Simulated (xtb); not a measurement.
# C7H8 (6-methylfulvene) at GFN0-xTB

Aim: the energy change on altering one bond length of C7H8 (6-methylfulvene) at GFN0-xTB, from 2 runs. 

The results are computed with xtb 6.7.1.

9 further runs of the same task are left out: 9 set aside as unsound or not needed.

### 1 Starting point

The species is C7H8 (15 atoms), meant as a singlet with charge 0. SMILES: `CC=C1C=CC=C1`. The coordinates come from a GFN2-xTB relaxation.

Bond lengths: C1–C2 1.490 Å, C2–C3 1.342 Å, C3–C4 1.459 Å, C4–C5 1.345 Å, C5–C6 1.453 Å, C3–C7 1.460 Å, C6–C7 1.345 Å, C1–H8 1.090 Å, C1–H9 1.090 Å, C1–H10 1.086 Å, C2–H11 1.083 Å, C4–H12 1.073 Å, C5–H13 1.076 Å, C6–H14 1.075 Å, C7–H15 1.074 Å. Some angles: C1–C2–C3 124.8°, C2–C3–C4 128.2°, C2–C3–C7 126.1°, C4–C3–C7 105.7°, C3–C4–C5 108.1°, C4–C5–C6 109.1°, C5–C6–C7 108.9°, C3–C7–C6 108.2°, C1–C2–H11 116.8°, C3–C2–H11 118.5°.

### 2 Energy and gradient at GFN0-xTB

Contents of detailed.inp:

```
$chrg 0
$spin 0
$end
```

Contents of struc.xyz:

```xyz
15
C7H8
C      0.51023000    -1.69389000     1.64150000
C     -0.02713000    -1.38934000     0.28506000
C     -0.11992000    -0.15944000    -0.24258000
C      0.26638000     1.11224000     0.36013000
C      0.00129000     2.09167000    -0.52304000
C     -0.56418000     1.50522000    -1.72624000
C     -0.63884000     0.17216000    -1.56654000
H     -0.07329000    -1.18064000     2.40552000
H      1.53868000    -1.34454000     1.72997000
H      0.48624000    -2.76109000     1.84358000
H     -0.36343000    -2.23157000    -0.30638000
H      0.68734000     1.21498000     1.34228000
H      0.16842000     3.14591000    -0.39074000
H     -0.86385000     2.07423000    -2.58813000
H     -1.00794000    -0.55589000    -2.26439000
```

Started as:

```
$ xtb --json --gfn 0 -I detailed.inp --grad -- struc.xyz > xtb.out
```

The program printed:

```text
* xtb version 6.7.1
[...]
          :  # basis functions                  44          :
[...]
          :  # electrons                        36          :
[...]
 Zeroth order Hamiltonian       ...        0 min,  0.001 sec (  8.857%)
[...]
         ::                     SUMMARY                     ::
         :::::::::::::::::::::::::::::::::::::::::::::::::::::
         :: total energy             -19.148929493851 Eh    ::
         :: gradient norm              0.013740151070 Eh/a0 ::
         :: HOMO-LUMO gap              2.523734739318 eV    ::
         ::.................................................::
         :: H0 energy                -19.497591860872 Eh    ::
         :: repulsion energy           0.370842455892 Eh    ::
         :: electrostat energy        -0.017283709123 Eh    ::
         :: -> Gsolv                   0.000000000000 Eh    ::
         ::    -> Gsasa                0.000000000000 Eh    ::
         ::    -> Gshift               0.000000000000 Eh    ::
         :: dispersion energy         -0.004896379748 Eh    ::
         :: short-range corr.          0.000000000000 Eh    ::
         :: add. restraining           0.000000000000 Eh    ::
         :: total charge              -0.000000000000 e     ::
         :::::::::::::::::::::::::::::::::::::::::::::::::::::
[...]
        18        2.0000           -0.4165550             -11.3350 (HOMO)
        19                         -0.3238095              -8.8113 (LUMO)
[...]
     #   Z          covCN         q      C6AA      α(0)
     1   6 C        3.755    -0.298    29.854     7.884
     2   6 C        2.890    -0.179    34.429     9.590
     3   6 C        3.087     0.116    26.703     8.445
     4   6 C        2.997    -0.134    33.064     9.403
     5   6 C        3.029    -0.090    31.823     9.225
     6   6 C        3.025    -0.084    31.657     9.201
     7   6 C        3.000    -0.147    33.441     9.457
     8   1 H        0.925     0.115     1.657     2.013
     9   1 H        0.925     0.115     1.657     2.013
    10   1 H        0.925     0.108     1.710     2.045
    11   1 H        0.925     0.111     1.686     2.031
    12   1 H        0.926     0.095     1.828     2.115
    13   1 H        0.926     0.087     1.906     2.159
    14   1 H        0.926     0.087     1.910     2.161
[...]
     #   Z sym  total        # sym  WBO       # sym  WBO       # sym  WBO
 ---------------------------------------------------------------------------
     1   6 C    3.979 --     2 C    1.043    10 H    0.985     9 H    0.961
                             8 H    0.960
     2   6 C    3.940 --     3 C    1.684     1 C    1.043    11 H    0.971
     3   6 C    3.975 --     2 C    1.684     4 C    1.109     7 C    1.105
     4   6 C    3.986 --     5 C    1.739     3 C    1.109    12 H    0.972
     5   6 C    3.987 --     4 C    1.739     6 C    1.143    13 H    0.973
     6   6 C    3.986 --     7 C    1.739     5 C    1.143    14 H    0.973
     7   6 C    3.986 --     6 C    1.739     3 C    1.105    15 H    0.971
     8   1 H    0.984 --     1 C    0.960
     9   1 H    0.984 --     1 C    0.961
    10   1 H    0.983 --     1 C    0.985
    11   1 H    0.983 --     2 C    0.971
    12   1 H    0.982 --     4 C    0.972
[...]
          | TOTAL ENERGY              -19.148929493851 Eh   |
          | GRADIENT NORM               0.013740151070 Eh/α |
          | HOMO-LUMO GAP               2.523734739318 eV   |
           -------------------------------------------------
[...]
```

Standard error:

```text
normal termination of xtb
```

Wall time 0.087 s (1 thread of AMD EPYC 7R43 (Zen 3), shared host).

### 3 The distorted shape, same level

Contents of xtb.inp:

```
$chrg 0
$spin 0
$end
```

Contents of coord:

```
$coord
      1.776561765379     -3.661399168520      5.152614178806  c
     -0.051268269761     -2.625472093988      0.538685329086  c
     -0.226615956865     -0.301297933310     -0.458409763312  c
      0.503385245078      2.101828984854      0.680547069261  c
      0.002437746701      3.952683443096     -0.988402352224  c
     -1.066145684991      2.844453557309     -3.262120825374  c
     -1.207232637456      0.325335249616     -2.960331563271  c
      0.673868777137     -2.691497235056      6.596402732543  h
      3.720050598250     -3.001223346882      5.319798249052  h
      1.731227235649     -5.678114888721      5.534490034071  h
     -0.686783165473     -4.217056127931     -0.578974290063  h
      1.298884354500      2.295979446898      2.536541582563  h
      0.318267673909      5.944908312721     -0.738391585936  h
     -1.632439912758      3.919726619483     -4.890856874928  h
     -1.904730550055     -1.050479855418     -4.279076939341  h
$end
```

Started as:

```
$ xtb coord --input xtb.inp --grad --json --gfn 0 --parallel 1 > out.txt 2> xtb.err
```

The program printed (excerpt; [...] marks lines left out):

```text
* xtb version 6.7.1
[...]
          :  # basis functions                  44          :
[...]
          :  # electrons                        36          :
[...]
 Zeroth order Hamiltonian       ...        0 min,  0.001 sec (  7.169%)
[...]
         ::                     SUMMARY                     ::
         :::::::::::::::::::::::::::::::::::::::::::::::::::::
         :: total energy             -19.014419434568 Eh    ::
         :: gradient norm              0.053724811567 Eh/a0 ::
         :: HOMO-LUMO gap              1.150488153956 eV    ::
         ::.................................................::
         :: H0 energy                -19.334070070677 Eh    ::
         :: repulsion energy           0.354382773173 Eh    ::
         :: electrostat energy        -0.030182058013 Eh    ::
         :: -> Gsolv                   0.000000000000 Eh    ::
         ::    -> Gsasa                0.000000000000 Eh    ::
         ::    -> Gshift               0.000000000000 Eh    ::
         :: dispersion energy         -0.004550079051 Eh    ::
         :: short-range corr.          0.000000000000 Eh    ::
         :: add. restraining           0.000000000000 Eh    ::
         :: total charge               0.000000000000 e     ::
         :::::::::::::::::::::::::::::::::::::::::::::::::::::
[...]
        18        2.0000           -0.4119182             -11.2089 (HOMO)
        19                         -0.3696385             -10.0584 (LUMO)
[...]
          | TOTAL ENERGY              -19.014419434568 Eh   |
          | GRADIENT NORM               0.053724811567 Eh/α |
          | HOMO-LUMO GAP               1.150488153956 eV   |
           -------------------------------------------------
[...]
```

Standard error:

```text
normal termination of xtb
```

It took 0.086 s on 1 thread of AMD EPYC 7R43 (Zen 3), shared host.

### 4 What came out

At GFN0-xTB:

| quantity | value |
| --- | --- |
| first shape: total energy | -19.14893 Eh |
| first shape: dipole moment | 3.27 D |
| first shape: HOMO energy | -11.34 eV |
| first shape: LUMO energy | -8.81 eV |
| first shape: HOMO–LUMO gap | 2.52 eV |
| first shape: dispersion energy | -12.86 kJ/mol |
| first shape: largest force on an atom | 0.468 eV/Å |
| first shape: mean polarisability (D4 model) | 79.9 bohr³ |
| distorted shape: total energy | -19.01442 Eh |
| distorted shape: dipole moment | 1.54 D |
| distorted shape: HOMO energy | -11.21 eV |
| distorted shape: LUMO energy | -10.06 eV |
| distorted shape: HOMO–LUMO gap | 1.15 eV |
| distorted shape: dispersion energy | -11.95 kJ/mol |
| distorted shape: largest force on an atom | 2.050 eV/Å |
| distorted shape: mean polarisability (D4 model) | 82.4 bohr³ |
| energy change with the C1–C2 bond stretched from 1.490 to 2.683 Å | 3.660 eV |

In words: With the C1–C2 bond stretched from 1.490 to 2.683 Å the energy rises by 3.66 eV (353 kJ/mol). The first shape isn't relaxed at this level, so the change isn't measured from a minimum. The largest force (first shape) is 0.47 eV/Å: the shape isn't a stationary point for this species at this level.
